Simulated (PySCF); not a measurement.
# Te2 (triplet) with other numerical set-ups

Aim: see how much the energy and properties of Te2 (triplet) depend on the numerical set-up.

Method: each script names its method and basis; program: PySCF 2.14.0.

5 further runs of the same task are left out: 2 for a known fault of the program, 3 that didn't finish.

**1. The system as given**

Te2 (triplet): 2 atoms, charge 0, spin multiplicity 3.

Bond lengths: Te1–Te2 2.772 Å.

**2. The base run**

Contents of input.py:

```python
from pyscf import gto, scf, mcscf

mol = gto.M(
    atom='Te 0 0 0; Te 0 0 2.772',
    basis='def2-svp',
    ecp={'Te': 'def2-svp'},
    charge=0,
    spin=2,
    verbose=4,
)
mf = scf.ROHF(mol)
mf.kernel()
mc = mcscf.CASSCF(mf, 6, 6)
mc.kernel()
mc.analyze()
mf.dip_moment()
print('orbital energies (hartree):', mf.mo_energy[..., max(0, mol.nelec[1]-3):mol.nelec[0]+3].round(4))
```

Launch:

```
> OMP_NUM_THREADS=1 python input.py
```

The log of this run is left out.

Base result: E(SCF) = -534.000024 Eh, 8 cycles, E(CAS) − E(SCF) = -0.03144 Eh, μ = 0.00 D (of the SCF density).

The bond length is a typed value, not an optimised one. The triplet is typed in the script; nothing here shows that it is the ground state.

**3. Cartesian functions on**

Run 1 changes Cartesian functions: off → on.

input.py: that of step 2 with these lines changed.

```diff
@@ -8,2 +8,3 @@
     spin=2,
+    cart=True,
     verbose=4,
```

Launch:

```
> OMP_NUM_THREADS=1 python input.py
```

What it wrote:

```text
[lines on the frontier levels of each cycle are left out]
PySCF version 2.14.0

[INPUT] verbose = 4
[INPUT] num. atoms = 2
[INPUT] num. electrons = 48
[INPUT] charge = 0
[INPUT] spin (= nelec alpha-beta = 2S) = 2
[INPUT] symmetry False subgroup None
[INPUT] Mole.unit = angstrom
[INPUT] Cartesian GTO integrals (6d 10f)
[INPUT] Symbol           X                Y                Z      unit          X                Y                Z       unit  Magmom
[INPUT]  1 Te     0.000000000000   0.000000000000   0.000000000000 AA    0.000000000000   0.000000000000   0.000000000000 Bohr   0.0
[INPUT]  2 Te     0.000000000000   0.000000000000   2.772000000000 AA    0.000000000000   0.000000000000   5.238320817294 Bohr   0.0

nuclear repulsion = 109.95890097039
number of shells = 20
number of NR pGTOs = 134
number of NR cGTOs = 56
basis = def2-svp
ecp = {'Te': 'def2-svp'}

******** <class 'pyscf.scf.rohf.ROHF'> ********
method = ROHF
initial guess = minao
damping factor = 0
level_shift factor = 0
DIIS = <class 'pyscf.scf.diis.CDIIS'>
diis_start_cycle = 1
diis_space = 8
diis_damp = 0
SCF conv_tol = 1e-09
SCF conv_tol_grad = None
SCF max_cycles = 50
direct_scf = True
direct_scf_tol = 1e-13
num. doubly occ = 23  num. singly occ = 2
Set gradient conv threshold to 3.16228e-05
init E= -474.329352788175
cycle= 1 E= -532.875603573481  delta_E= -58.5  |g|= 2.53  |ddm|= 10.8
cycle= 2 E= -533.891446249322  delta_E= -1.02  |g|= 0.802  |ddm|= 3.41
cycle= 3 E= -533.998946345145  delta_E= -0.108  |g|= 0.0641  |ddm|= 0.669
cycle= 4 E= -534.000473811551  delta_E= -0.00153  |g|= 0.015  |ddm|= 0.103
cycle= 5 E= -534.000567694834  delta_E= -9.39e-05  |g|= 0.00355  |ddm|= 0.0171
cycle= 6 E= -534.000576242407  delta_E= -8.55e-06  |g|= 0.00038  |ddm|= 0.00862
cycle= 7 E= -534.000576358445  delta_E= -1.16e-07  |g|= 2.9e-05  |ddm|= 0.000829
cycle= 8 E= -534.000576358834  delta_E= -3.89e-10  |g|= 2.4e-06  |ddm|= 5.81e-05
Extra cycle  E= -534.000576358838  delta_E= -3.64e-12  |g|= 6.49e-07  |ddm|= 6.29e-06
converged SCF energy = -534.000576358838

******** <class 'pyscf.mcscf.mc1step.CASSCF'> ********
CAS (4e+2e, 6o), ncore = 21, nvir = 29
max_cycle_macro = 50
max_cycle_micro = 4
conv_tol = 1e-07
conv_tol_grad = None
orbital rotation max_stepsize = 0.02
orbital rotation threshold for CI restart = 0.01
augmented hessian ah_max_cycle = 30
augmented hessian ah_conv_tol = 1e-12
augmented hessian ah_linear dependence = 1e-14
augmented hessian ah_level shift = 1e-08
augmented hessian ah_start_tol = 2.5
augmented hessian ah_start_cycle = 3
augmented hessian ah_grad_trust_region = 3
kf_trust_region = 3
kf_interval = 4
ci_response_space = 4
ci_grad_trust_region = 3
with_dep4 0
natorb = False
canonicalization = True
sorting_mo_energy = False
ao2mo_level = 2
internal_rotation = False
******** <class 'pyscf.fci.direct_spin1.FCISolver'> ********
max. cycles = 50
conv_tol = 1e-08
davidson only = False
linear dependence = 1e-12
level shift = 0.001
max iter space = 12
nroots = 1
pspace_size = 400
spin = None
CASCI E = -534.025730443789  S^2 = 2.0000000
Set conv_tol_grad to 0.000316228
macro iter   1 ( 21 JK    4 micro), CASSCF E = -534.026722745603  dE = -9.92301814e-04  S^2 = 2.0000000
               |grad[o]|=0.0217  |grad[c]|=0.00305  |ddm|=0.00487  |maxRot[o]|=0.313
macro iter   2 ( 21 JK    4 micro), CASSCF E = -534.027330250793  dE = -6.07505190e-04  S^2 = 2.0000000
               |grad[o]|=0.0102  |grad[c]|=0.00291  |ddm|=0.00305  |maxRot[o]|=0.298
macro iter   3 ( 19 JK    4 micro), CASSCF E = -534.027735305425  dE = -4.05054632e-04  S^2 = 2.0000000
               |grad[o]|=0.000975  |grad[c]|=0.0063  |ddm|=0.00224  |maxRot[o]|=0.185
macro iter   4 ( 21 JK    4 micro), CASSCF E = -534.029552514001  dE = -1.81720858e-03  S^2 = 2.0000000
               |grad[o]|=0.00166  |grad[c]|=0.0045  |ddm|=0.00372  |maxRot[o]|=0.315
macro iter   5 ( 21 JK    4 micro), CASSCF E = -534.031136876664  dE = -1.58436266e-03  S^2 = 2.0000000
               |grad[o]|=0.00282  |grad[c]|=0.00199  |ddm|=0.00232  |maxRot[o]|=0.314
macro iter   6 ( 18 JK    4 micro), CASSCF E = -534.031502266455  dE = -3.65389791e-04  S^2 = 2.0000000
               |grad[o]|=0.00132  |grad[c]|=0.00276  |ddm|=0.00862  |maxRot[o]|= 0.25
macro iter   7 ( 19 JK    4 micro), CASSCF E = -534.031644766245  dE = -1.42499790e-04  S^2 = 2.0000000
               |grad[o]|=0.000443  |grad[c]|=0.00405  |ddm|=0.0481  |maxRot[o]|=0.276
macro iter   8 ( 21 JK    4 micro), CASSCF E = -534.031912432679  dE = -2.67666434e-04  S^2 = 2.0000000
               |grad[o]|=0.00142  |grad[c]|=0.004  |ddm|=0.0509  |maxRot[o]|=0.314
macro iter   9 ( 15 JK    3 micro), CASSCF E = -534.032057802846  dE = -1.45370167e-04  S^2 = 2.0000000
               |grad[o]|=0.00147  |grad[c]|=0.00347  |ddm|=0.0427  |maxRot[o]|=0.218
macro iter  10 ( 11 JK    4 micro), CASSCF E = -534.032095540887  dE = -3.77380405e-05  S^2 = 2.0000000
               |grad[o]|=0.000539  |grad[c]|=0.00124  |ddm|=0.0184  |maxRot[o]|=0.117
[... 24 lines of further cycles left out ...]
macro iter  23 (  3 JK    1 micro), CASSCF E = -534.032125614735  dE = -4.93385187e-07  S^2 = 2.0000000
               |grad[o]|=4.87e-05  |grad[c]|=0.000517  |ddm|=0.000689  |maxRot[o]|=0.00714
macro iter  24 (  3 JK    1 micro), CASSCF E = -534.032126056404  dE = -4.41668135e-07  S^2 = 2.0000000
               |grad[o]|=4.49e-05  |grad[c]|=0.00049  |ddm|=0.000629  |maxRot[o]|=0.00674
macro iter  25 (  3 JK    1 micro), CASSCF E = -534.032126453384  dE = -3.96980454e-07  S^2 = 2.0000000
               |grad[o]|=4.19e-05  |grad[c]|=0.000466  |ddm|=0.000578  |maxRot[o]|=0.00637
macro iter  26 (  3 JK    1 micro), CASSCF E = -534.032126811555  dE = -3.58170610e-07  S^2 = 2.0000000
               |grad[o]|=3.89e-05  |grad[c]|=0.000443  |ddm|=0.000531  |maxRot[o]|=0.00604
macro iter  27 (  3 JK    1 micro), CASSCF E = -534.032127135836  dE = -3.24281132e-07  S^2 = 2.0000000
               |grad[o]|=3.65e-05  |grad[c]|=0.000423  |ddm|=0.00049  |maxRot[o]|=0.00574
macro iter  28 (  3 JK    1 micro), CASSCF E = -534.032127430399  dE = -2.94563620e-07  S^2 = 2.0000000
               |grad[o]|=3.41e-05  |grad[c]|=0.000403  |ddm|=0.000453  |maxRot[o]|=0.00546
macro iter  29 (  3 JK    1 micro), CASSCF E = -534.032127698777  dE = -2.68377789e-07  S^2 = 2.0000000
               |grad[o]|=3.21e-05  |grad[c]|=0.000386  |ddm|=0.00042  |maxRot[o]|=0.0052
macro iter  30 (  3 JK    1 micro), CASSCF E = -534.032127943993  dE = -2.45215574e-07  S^2 = 2.0000000
               |grad[o]|=3.01e-05  |grad[c]|=0.000369  |ddm|=0.000389  |maxRot[o]|=0.00496
macro iter  31 (  3 JK    1 micro), CASSCF E = -534.032128168641  dE = -2.24648488e-07  S^2 = 2.0000000
[... 177 lines left out ...]
<mo_coeff-mcscf|mo_coeff-hf>  37     36       0.72146695
<mo_coeff-mcscf|mo_coeff-hf>  37     37       0.69025342
<mo_coeff-mcscf|mo_coeff-hf>  38     36      -0.69025591
<mo_coeff-mcscf|mo_coeff-hf>  38     37       0.72147136
<mo_coeff-mcscf|mo_coeff-hf>  39     38       0.99395091
<mo_coeff-mcscf|mo_coeff-hf>  40     40      -0.98900115
<mo_coeff-mcscf|mo_coeff-hf>  41     41       0.97199236
<mo_coeff-mcscf|mo_coeff-hf>  42     42       0.43775729
<mo_coeff-mcscf|mo_coeff-hf>  42     43       0.89906711
<mo_coeff-mcscf|mo_coeff-hf>  43     42       0.89906896
<mo_coeff-mcscf|mo_coeff-hf>  43     43      -0.43775820
<mo_coeff-mcscf|mo_coeff-hf>  44     44       0.98400778
<mo_coeff-mcscf|mo_coeff-hf>  45     45       0.99166335
<mo_coeff-mcscf|mo_coeff-hf>  46     46       0.99478574
<mo_coeff-mcscf|mo_coeff-hf>  47     47       0.99995616
<mo_coeff-mcscf|mo_coeff-hf>  48     48       0.99997647
<mo_coeff-mcscf|mo_coeff-hf>  49     49       0.41752555
<mo_coeff-mcscf|mo_coeff-hf>  49     50       0.90858133
<mo_coeff-mcscf|mo_coeff-hf>  50     49       0.90858128
<mo_coeff-mcscf|mo_coeff-hf>  50     50      -0.41752545
<mo_coeff-mcscf|mo_coeff-hf>  51     51       0.99999979
<mo_coeff-mcscf|mo_coeff-hf>  52     52       0.40149333
<mo_coeff-mcscf|mo_coeff-hf>  52     53       0.91577866
<mo_coeff-mcscf|mo_coeff-hf>  53     52       0.91577876
<mo_coeff-mcscf|mo_coeff-hf>  53     53      -0.40149330
<mo_coeff-mcscf|mo_coeff-hf>  54     54       0.99999994
<mo_coeff-mcscf|mo_coeff-hf>  55     55       0.99999999
<mo_coeff-mcscf|mo_coeff-hf>  56     56       0.99999999
** Largest CI components **
  [alpha occ-orbitals] [beta occ-orbitals]            CI coefficient
  [0 1 2 3]            [0 1]                           0.922520106730
  [0 1 2 3]            [1 2]                           0.102239930880
  [0 1 2 3]            [0 3]                           0.100874912705
  [0 1 2 3]            [2 3]                          -0.348009816469
 ** Mulliken pop on meta-lowdin orthogonal AOs  **
 ** Mulliken pop  **
pop of  0 Te 4s           1.68265
pop of  0 Te 5s           1.97365
pop of  0 Te 6s           0.05052
pop of  0 Te 7s           0.01918
pop of  0 Te 4px          0.02757
pop of  0 Te 4py          0.39706
pop of  0 Te 4pz          0.39377
pop of  0 Te 5px          1.79243
pop of  0 Te 5py          1.62803
pop of  0 Te 5pz          1.62778
pop of  0 Te 6px          0.21068
pop of  0 Te 6py          1.57865
pop of  0 Te 6pz          1.32960
pop of  0 Te 7px          0.97115
pop of  0 Te 7py          0.01078
pop of  0 Te 7pz          0.01325
pop of  0 Te 4dxx         1.79808
pop of  0 Te 4dxy         1.80181
pop of  0 Te 4dxz         1.05514
pop of  0 Te 4dyy         1.80299
pop of  0 Te 4dyz         1.05633
pop of  0 Te 4dzz         1.92973
pop of  0 Te 5dxx         0.20207
pop of  0 Te 5dxy         0.20404
pop of  0 Te 5dxz         0.11168
pop of  0 Te 5dyy         0.20505
pop of  0 Te 5dyz         0.11291
pop of  0 Te 5dzz         0.01341
pop of  1 Te 4s           1.68269
pop of  1 Te 5s           1.97364
pop of  1 Te 6s           0.05029
pop of  1 Te 7s           0.01901
pop of  1 Te 4px          0.02757
pop of  1 Te 4py          0.39377
pop of  1 Te 4pz          0.39706
pop of  1 Te 5px          1.79243
pop of  1 Te 5py          1.62778
pop of  1 Te 5pz          1.62803
pop of  1 Te 6px          0.21068
pop of  1 Te 6py          1.32961
pop of  1 Te 6pz          1.57867
pop of  1 Te 7px          0.97127
pop of  1 Te 7py          0.01325
pop of  1 Te 7pz          0.01078
pop of  1 Te 4dxx         1.79811
pop of  1 Te 4dxy         1.80299
pop of  1 Te 4dxz         1.05554
pop of  1 Te 4dyy         1.80181
pop of  1 Te 4dyz         1.05646
pop of  1 Te 4dzz         1.93050
pop of  1 Te 5dxx         0.20223
pop of  1 Te 5dxy         0.20505
pop of  1 Te 5dxz         0.11312
pop of  1 Te 5dyy         0.20404
pop of  1 Te 5dyz         0.11465
pop of  1 Te 5dzz         0.00897
 ** Mulliken atomic charges  **
charge of    0Te =     -0.00000
charge of    1Te =      0.00000
Mulliken spin population analysis on meta-Lowdin AOs:
 ** Mulliken pop on meta-lowdin orthogonal AOs  **
 ** Mulliken pop  **
pop of  0 Te 4s          -0.00000
pop of  0 Te 5s           0.00000
pop of  0 Te 6s           0.00000
pop of  0 Te 7s          -0.00000
pop of  0 Te 4px          0.00000
pop of  0 Te 4py          0.00387
pop of  0 Te 4pz          0.00735
pop of  0 Te 5px         -0.00000
pop of  0 Te 5py          0.00057
pop of  0 Te 5pz          0.00113
pop of  0 Te 6px         -0.00000
pop of  0 Te 6py          0.35794
pop of  0 Te 6pz          0.61521
pop of  0 Te 7px         -0.00001
pop of  0 Te 7py          0.00438
pop of  0 Te 7pz          0.00334
pop of  0 Te 4dxx         0.00000
pop of  0 Te 4dxy         0.00176
pop of  0 Te 4dxz        -0.00000
pop of  0 Te 4dyy         0.00111
pop of  0 Te 4dyz         0.00000
pop of  0 Te 4dzz        -0.00000
pop of  0 Te 5dxx         0.00000
pop of  0 Te 5dxy         0.00198
pop of  0 Te 5dxz         0.00000
pop of  0 Te 5dyy         0.00136
pop of  0 Te 5dyz        -0.00000
pop of  0 Te 5dzz         0.00003
pop of  1 Te 4s           0.00000
pop of  1 Te 5s          -0.00000
pop of  1 Te 6s           0.00001
pop of  1 Te 7s          -0.00000
pop of  1 Te 4px          0.00000
pop of  1 Te 4py          0.00735
pop of  1 Te 4pz          0.00387
pop of  1 Te 5px         -0.00000
pop of  1 Te 5py          0.00113
pop of  1 Te 5pz          0.00057
pop of  1 Te 6px          0.00000
pop of  1 Te 6py          0.61514
pop of  1 Te 6pz          0.35797
pop of  1 Te 7px         -0.00001
pop of  1 Te 7py          0.00334
pop of  1 Te 7pz          0.00438
pop of  1 Te 4dxx         0.00000
pop of  1 Te 4dxy         0.00111
pop of  1 Te 4dxz         0.00000
pop of  1 Te 4dyy         0.00176
pop of  1 Te 4dyz         0.00000
pop of  1 Te 4dzz         0.00000
pop of  1 Te 5dxx         0.00000
pop of  1 Te 5dxy         0.00136
pop of  1 Te 5dxz         0.00001
pop of  1 Te 5dyy         0.00199
pop of  1 Te 5dyz         0.00001
pop of  1 Te 5dzz        -0.00001
 ** Mulliken atomic charges  **
charge of    0Te =     22.99998
charge of    1Te =     23.00002
spop of 0 Te 4s        -0.00000
spop of 0 Te 5s         0.00000
spop of 0 Te 6s         0.00000
spop of 0 Te 7s        -0.00000
spop of 0 Te 4px        0.00000
spop of 0 Te 4py        0.00387
spop of 0 Te 4pz        0.00735
spop of 0 Te 5px       -0.00000
spop of 0 Te 5py        0.00057
spop of 0 Te 5pz        0.00113
spop of 0 Te 6px       -0.00000
spop of 0 Te 6py        0.35794
spop of 0 Te 6pz        0.61521
spop of 0 Te 7px       -0.00001
spop of 0 Te 7py        0.00438
spop of 0 Te 7pz        0.00334
spop of 0 Te 4dxx       0.00000
spop of 0 Te 4dxy       0.00176
spop of 0 Te 4dxz      -0.00000
spop of 0 Te 4dyy       0.00111
spop of 0 Te 4dyz       0.00000
spop of 0 Te 4dzz      -0.00000
spop of 0 Te 5dxx       0.00000
spop of 0 Te 5dxy       0.00198
spop of 0 Te 5dxz       0.00000
spop of 0 Te 5dyy       0.00136
spop of 0 Te 5dyz      -0.00000
spop of 0 Te 5dzz       0.00003
spop of 1 Te 4s         0.00000
spop of 1 Te 5s        -0.00000
spop of 1 Te 6s         0.00001
spop of 1 Te 7s        -0.00000
spop of 1 Te 4px        0.00000
spop of 1 Te 4py        0.00735
spop of 1 Te 4pz        0.00387
spop of 1 Te 5px       -0.00000
spop of 1 Te 5py        0.00113
spop of 1 Te 5pz        0.00057
spop of 1 Te 6px        0.00000
spop of 1 Te 6py        0.61514
spop of 1 Te 6pz        0.35797
spop of 1 Te 7px       -0.00001
spop of 1 Te 7py        0.00334
spop of 1 Te 7pz        0.00438
spop of 1 Te 4dxx       0.00000
spop of 1 Te 4dxy       0.00111
spop of 1 Te 4dxz       0.00000
spop of 1 Te 4dyy       0.00176
spop of 1 Te 4dyz       0.00000
spop of 1 Te 4dzz       0.00000
spop of 1 Te 5dxx       0.00000
spop of 1 Te 5dxy       0.00136
spop of 1 Te 5dxz       0.00001
spop of 1 Te 5dyy       0.00199
spop of 1 Te 5dyz       0.00001
spop of 1 Te 5dzz      -0.00001
Mulliken atomic spins:
spin of  0Te =      1.00002
spin of  1Te =      0.99998
Dipole moment(X, Y, Z, Debye):  0.00000, -0.00000, -0.00000
orbital energies (hartree): [-0.3949 -0.3492 -0.3492 -0.1882 -0.1882  0.026   0.2353  0.3181]
```

It took 17 s on 1 thread of Arm Neoverse V1, shared host; peak memory 0.15 GiB.

This run: E(SCF) = -534.000576 Eh (-0.0150 eV from the base), 8 cycles, E(CAS) − E(SCF) = -0.03155 Eh, μ = 0.00 D (of the SCF density).

Natural occupations of the active orbitals: 1.89, 1.88, 1.11, 1.11, 0.01, 0.01. 4 lie more than 0.1 from a whole number, so several configurations matter.

[end of part 1 of 2]
